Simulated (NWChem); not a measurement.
# the pair CH6N···TiO2+: a chain of runs

Wanted: the energy (singlet CH6NO2Ti+, TPSS-D2/pcseg-1), then a single-point energy (singlet CH6N+, TPSS-D2/pcseg-1), then a single-point energy (singlet TiO2, TPSS-D2/pcseg-1), then a single-point energy (singlet CH6N+, TPSS-D2/pcseg-1), then the energy (singlet TiO2, TPSS-D2/pcseg-1) of CH6NO2Ti and its partners. 

The results are computed with NWChem 7.3.0.

## Step 1: The structure to begin with

The species is CH6NO2Ti+ (11 atoms), meant as a singlet with charge +1. The two molecules were placed rigidly side by side, at 1.1 times their contact distance; the pair isn't optimised.

Bond lengths: C1–N2 1.497 Å, O9–Ti10 1.628 Å, Ti10–O11 1.628 Å, C1–H3 1.087 Å, C1–H4 1.088 Å, C1–H5 1.087 Å, N2–H6 1.023 Å, N2–H7 1.023 Å, N2–H8 1.023 Å. Some angles: O9–Ti10–O11 111.8°, C1–N2–H6 111.4°, C1–N2–H7 111.4°, C1–N2–H8 111.4°, N2–C1–H3 108.5°, N2–C1–H4 108.5°, N2–C1–H5 108.5°, H6–N2–H7 107.4°, H6–N2–H8 107.4°, H7–N2–H8 107.4°.

## Step 2: A single-point energy at TPSS-D2/pcseg-1 (run 1)

Contents of sp.nw:

```
START sp
memory total 2200 mb
charge 1
GEOMETRY units angstrom noautosym nocenter noautoz
  C     -0.225100     0.293000    -0.663410
  N      0.218700    -0.284600     0.644490
  H     -0.041000    -0.440800    -1.444610
  H     -1.286800     0.519400    -0.597810
  H      0.345600     1.199300    -0.851510
  H      0.065500     0.371300     1.413890
  H      1.214900    -0.515300     0.632290
  H     -0.291800    -1.142300     0.866690
  O      0.410670     3.403330    -2.881880
  Ti    -1.155560     3.845690    -2.859810
  O     -2.106890     2.735080    -3.574300
END
BASIS spherical bse
  * library pcseg-1
END
DFT
  xc xtpss03 ctpss03
  mult 1
  disp vdw 2
  grid fine
  convergence energy 1e-08
  maxiter 100
  mulliken
  print low
END
TASK dft energy
```

The run is started by

```bash
$ nwchem sp.nw > sp.out
```

Standard output:

```text
[...]
 d= 0,ls=0.0,diis     1  -1095.2982824238 -1.35D+03  5.45D-02  6.60D+00     3.3
[...]
 d= 0,ls=0.5,diis    28  -1096.1268076462 -9.82D-09  6.67D-07  8.81D-08    68.5
         Total DFT energy =    -1096.126807652196
      One electron energy =    -2000.676655613019
           Coulomb energy =      723.395700900788
    Exchange-Corr. energy =      -73.736829306221
 Nuclear repulsion energy =      254.895926036022
    Dispersion correction =       -0.004949669766
[...]
      Total Density - Mulliken Population Analysis
     ---------------------------------------------
    Atom       Charge   Shell Charges
 -----------   ------   -------------------------------------------------------
    1 C    6     6.11   1.99  0.75  0.42  2.13  0.79  0.04
    2 N    7     7.22   1.99  0.84  0.56  2.56  1.24  0.02
    3 H    1     0.82   0.76  0.04  0.02
    4 H    1     0.84   0.77  0.05  0.02
    5 H    1     0.82   0.76  0.04  0.02
    6 H    1     0.74   0.70  0.00  0.03
    7 H    1     0.74   0.70  0.00  0.03
    8 H    1     0.74   0.70  0.00  0.03
    9 O    8     8.56   2.00  0.93  1.01  2.83  1.78  0.01
   10 Ti  22    20.88   2.00  2.00  2.00  0.05  0.01  6.00  5.99  0.26  2.11  0.45  0.02
[...]
```

Wall time 72 s (1 thread of Intel Xeon 6975P-C (Granite Rapids), shared host); peak memory 0.12 GiB.

## Step 3: CH6N+: a single-point energy at TPSS-D2/pcseg-1 (run 2)

Contents of ch6n.nw:

```
START ch6n
memory total 2200 mb
charge 1

GEOMETRY noautosym nocenter noautoz
 C       -0.225100       0.293000      -0.663410
 N        0.218700      -0.284600       0.644490
 H       -0.041000      -0.440800      -1.444610
 H       -1.286800       0.519400      -0.597810
 H        0.345600       1.199300      -0.851510
 H        0.065500       0.371300       1.413890
 H        1.214900      -0.515300       0.632290
 H       -0.291800      -1.142300       0.866690
END

BASIS "ao basis" spherical bse
 * library pcseg-1
END

DFT
 xc xtpss03 ctpss03
 disp vdw 2
 grid fine
 convergence energy 1e-08
 maxiter 100
 mulliken
 noprint "final vectors analysis"
END

TASK dft energy
```

The run is started by

```bash
$ nwchem ch6n.nw > ch6n.out
```

Standard output:

```text
[...]
          Wavefunction type:  closed shell.
          No. of atoms     :     8
          No. of electrons :    18
[...]
          Charge           :     1
          Spin multiplicity:     1
[...]
          AO basis - number of functions:    58
[...]
              XC Information
              --------------
                  TPSS metaGGA Exchange Functional  1.000
             TPSS03 metaGGA Correlation Functional  1.000
[...]
 d= 0,ls=0.0,diis     1    -96.1002758215 -1.44D+02  1.77D-02  1.04D+00     0.7
[...]
 d= 0,ls=0.0,diis     8    -96.2108473847  4.36D-11  5.54D-07  3.51D-09     5.1
         Total DFT energy =      -96.210847384702
      One electron energy =     -218.202799759256
           Coulomb energy =       88.362786624054
    Exchange-Corr. energy =      -14.335038314818
 Nuclear repulsion energy =       47.967521766264
    Dispersion correction =       -0.003317700946
[...]
      Total Density - Mulliken Population Analysis
     ---------------------------------------------
    Atom       Charge   Shell Charges
 -----------   ------   -------------------------------------------------------
    1 C    6     6.10   1.99  0.75  0.40  2.13  0.78  0.04
    2 N    7     7.22   1.99  0.84  0.56  2.56  1.24  0.02
    3 H    1     0.83   0.76  0.04  0.02
    4 H    1     0.83   0.76  0.04  0.02
    5 H    1     0.83   0.76  0.04  0.02
    6 H    1     0.74   0.70  0.00  0.03
    7 H    1     0.74   0.70  0.00  0.03
    8 H    1     0.74   0.70  0.00  0.03
[...]
```

Run time: 5.7 s. Hardware: 1 thread of Intel Xeon 6975P-C (Granite Rapids), shared host; peak memory 0.11 GiB.

## Step 4: TiO2: the energy at TPSS-D2/pcseg-1 (run 3)

Contents of input.nw:

```
start input
memory stack 880 mb heap 220 mb global 1100 mb

geometry units atomic noautosym nocenter noautoz
  O      0.77605383     6.43136161    -5.44596392
  Ti    -2.18369192     7.26730086    -5.40425767
  O     -3.98144507     5.16855213    -6.75444809
end

basis spherical bse
  * library pcseg-1
end

dft
  xc xtpss03 ctpss03
  disp vdw 2
  grid fine
  convergence energy 1e-08
  iterations 100
  mulliken
  noprint "final vectors analysis"
end

task dft energy
```

The run is started by

```bash
$ nwchem input.nw > input.out
```

Standard output:

```text
[...]
          Wavefunction type:  closed shell.
          No. of atoms     :     3
          No. of electrons :    38
[...]
          Charge           :     0
          Spin multiplicity:     1
[...]
          AO basis - number of functions:    59
[...]
              XC Information
              --------------
                  TPSS metaGGA Exchange Functional  1.000
             TPSS03 metaGGA Correlation Functional  1.000
[...]
 d= 0,ls=0.0,diis     1   -999.0355287087 -1.13D+03  1.13D-01  5.48D+00     1.1
[...]
 d= 0,ls=0.0,diis    14   -999.9048884907 -1.21D-09  7.41D-08  8.82D-11    10.5
         Total DFT energy =     -999.904888490704
      One electron energy =    -1626.398284278077
           Coulomb energy =      558.888369750699
    Exchange-Corr. energy =      -59.404533755347
 Nuclear repulsion energy =      127.009939040448
    Dispersion correction =       -0.000379248428
[...]
      Total Density - Mulliken Population Analysis
     ---------------------------------------------
    Atom       Charge   Shell Charges
 -----------   ------   -------------------------------------------------------
    1 O    8     8.55   2.00  0.93  1.01  2.83  1.77  0.01
    2 Ti  22    20.91   2.00  2.00  2.00  0.05  0.01  6.00  5.99  0.27  2.11  0.46  0.02
    3 O    8     8.55   2.00  0.93  1.01  2.83  1.77  0.01
[...]
```

It took 11 s on 1 thread of Intel Xeon 6975P-C (Granite Rapids), shared host; peak memory 0.11 GiB.

## Step 5: CH6N+ among ghost functions: the energy at TPSS-D2/pcseg-1 (with ghost functions) (run 4)

Contents of a.nw:

```
start a
title "CH6N"
memory total 2200 mb
charge 1
geometry units angstroms noautosym nocenter noautoz
  C     -0.225100     0.293000    -0.663410
  N      0.218700    -0.284600     0.644490
  H     -0.041000    -0.440800    -1.444610
  H     -1.286800     0.519400    -0.597810
  H      0.345600     1.199300    -0.851510
  H      0.065500     0.371300     1.413890
  H      1.214900    -0.515300     0.632290
  H     -0.291800    -1.142300     0.866690
  bqO      0.410670     3.403330    -2.881880
  bqTi    -1.155560     3.845690    -2.859810
  bqO     -2.106890     2.735080    -3.574300
end
basis spherical bse
  C library pcseg-1
  N library pcseg-1
  H library pcseg-1
  bqO library O pcseg-1
  bqTi library Ti pcseg-1
end
dft
  xc xtpss03 ctpss03
  mult 1
  disp vdw 2
  grid fine
  convergence energy 1e-08
  maxiter 100
  mulliken
  print low
end
task dft energy
```

The run is started by

```bash
$ nwchem a.nw > a.out
```

Standard output:

```text
[...]
 d= 0,ls=0.0,diis     1    -96.1003242375 -1.44D+02  8.80D-03  1.04D+00     2.3
[...]
 d= 0,ls=0.0,diis     8    -96.2108908358  3.99D-11  2.78D-07  3.55D-09    16.4
         Total DFT energy =      -96.210890835847
      One electron energy =     -218.203050404285
           Coulomb energy =       88.362999331925
    Exchange-Corr. energy =      -14.335043828805
 Nuclear repulsion energy =       47.967521766264
    Dispersion correction =       -0.003317700946
[...]
      Total Density - Mulliken Population Analysis
     ---------------------------------------------
    Atom       Charge   Shell Charges
 -----------   ------   -------------------------------------------------------
    1 C    6     6.11   1.99  0.75  0.41  2.13  0.79  0.04
    2 N    7     7.21   1.99  0.84  0.56  2.56  1.24  0.02
    3 H    1     0.83   0.76  0.04  0.02
    4 H    1     0.82   0.76  0.04  0.02
    5 H    1     0.82   0.76  0.04  0.02
    6 H    1     0.74   0.70  0.00  0.03
    7 H    1     0.74   0.70  0.00  0.03
    8 H    1     0.74   0.70  0.00  0.03
    9 X    0     0.00   0.00  0.00 -0.00 -0.00  0.00  0.00
   10 X    0     0.00  -0.00 -0.00  0.00 -0.00  0.00 -0.00 -0.00  0.00 -0.00  0.00 -0.00
[...]
```

Run time: 17 s. Hardware: 1 thread of Intel Xeon 6975P-C (Granite Rapids), shared host; peak memory 0.12 GiB.

## Step 6: TiO2 among ghost functions: the energy at TPSS-D2/pcseg-1 (with ghost functions) (run 5)

Contents of o2ti.nw:

```
START o2ti
TITLE "O2Ti energy"
memory 2200 mb

GEOMETRY units atomic noautosym nocenter noautoz
  O    0.77605383   6.43136161  -5.44596392
  Ti  -2.18369192   7.26730086  -5.40425767
  O   -3.98144507   5.16855213  -6.75444809
  bqC     -0.425377     0.553690    -1.253663
  bqN      0.413283    -0.537816     1.217910
  bqH     -0.077479    -0.832991    -2.729917
  bqH     -2.431700     0.981524    -1.129697
  bqH      0.653089     2.266349    -1.609121
  bqH      0.123777     0.701655     2.671865
  bqH      2.295828    -0.973776     1.194855
  bqH     -0.551422    -2.158634     1.637807
END

BASIS "ao basis" spherical bse
  O library pcseg-1
  Ti library pcseg-1
  bqC library C pcseg-1
  bqN library N pcseg-1
  bqH library H pcseg-1
END

DFT
  xc xtpss03 ctpss03
  disp vdw 2
  grid fine
  convergence energy 1e-08
  maxiter 100
  mulliken
  print low
END

TASK dft energy
```

The run is started by

```bash
$ nwchem o2ti.nw > o2ti.out
```

Standard output:

```text
[...]
 d= 0,ls=0.0,diis     1   -999.0359660160 -1.13D+03  5.73D-02  5.48D+00     3.1
[...]
 d= 0,ls=0.0,diis    15   -999.9054544784 -1.20D-09  1.62D-08  1.71D-11    35.7
         Total DFT energy =     -999.905454478446
      One electron energy =    -1626.363041628686
           Coulomb energy =      558.850613690990
    Exchange-Corr. energy =      -59.402586332769
 Nuclear repulsion energy =      127.009939040448
    Dispersion correction =       -0.000379248428
[...]
      Total Density - Mulliken Population Analysis
     ---------------------------------------------
    Atom       Charge   Shell Charges
 -----------   ------   -------------------------------------------------------
    1 O    8     8.55   2.00  0.93  1.01  2.83  1.77  0.01
    2 Ti  22    20.89   2.00  2.00  2.00  0.05  0.01  6.00  5.99  0.26  2.11  0.45  0.02
    3 O    8     8.55   2.00  0.93  1.01  2.83  1.77  0.01
    4 X    0    -0.00   0.00  0.00 -0.00 -0.00  0.00 -0.00
    5 X    0     0.00  -0.00 -0.00  0.00 -0.00  0.00 -0.00
    6 X    0     0.00  -0.00  0.00 -0.00
    7 X    0     0.00  -0.00  0.00 -0.00
    8 X    0     0.01   0.00  0.01  0.00
    9 X    0     0.00  -0.00  0.00 -0.00
   10 X    0    -0.00   0.00 -0.00 -0.00
[...]
```

Run time: 36 s. Hardware: 1 thread of Intel Xeon 6975P-C (Granite Rapids), shared host; peak memory 0.12 GiB.

## Step 7: Results

```
                                                                                                                 quantity           value
                                                                                     run 1, TPSS-D2/pcseg-1: total energy  -1096.12681 Eh
                                                                                run 1, TPSS-D2/pcseg-1: dispersion energy   -13.00 kJ/mol
                                                                                                      CH6N+: total energy    -96.21085 Eh
                                                                                                 CH6N+: dispersion energy    -8.71 kJ/mol
                                                                                                       TiO2: total energy   -999.90489 Eh
                                                                                                      TiO2: dipole moment          6.60 D
                                                                                                  TiO2: dispersion energy    -1.00 kJ/mol
                                                                                CH6N+ among ghost functions: total energy    -96.21089 Eh
                                                                           CH6N+ among ghost functions: dispersion energy    -8.71 kJ/mol
                                                                                 TiO2 among ghost functions: total energy   -999.90545 Eh
                                                                            TiO2 among ghost functions: dispersion energy    -1.00 kJ/mol
              interaction energy of the rigid parts CH6N+ and TiO2 (parts in their own basis; closest atoms 3.00 Å apart)       -0.301 eV
interaction energy of the rigid parts CH6N+ and TiO2 (parts in the whole basis, counterpoise; closest atoms 3.00 Å apart)       -0.285 eV
```

What this shows: The interaction energy of the rigid parts CH6N+ and TiO2 (parts in their own basis; closest atoms 3.00 Å apart) is −0.30 eV (−6.9 kcal/mol): the parts attract. Without counterpoise this holds the superposition error of the basis. The interaction energy of the rigid parts CH6N+ and TiO2 (parts in the whole basis, counterpoise; closest atoms 3.00 Å apart) is −0.28 eV (−27.5 kJ/mol): the parts attract. The basis-set superposition error is 1.6 kJ/mol. Mulliken charges (run 1, TPSS-D2/pcseg-1) run from -0.56 on O9 to +1.12 on Ti10. Mulliken charges (CH6N+) run from -0.22 on N2 to +0.26 on H6.
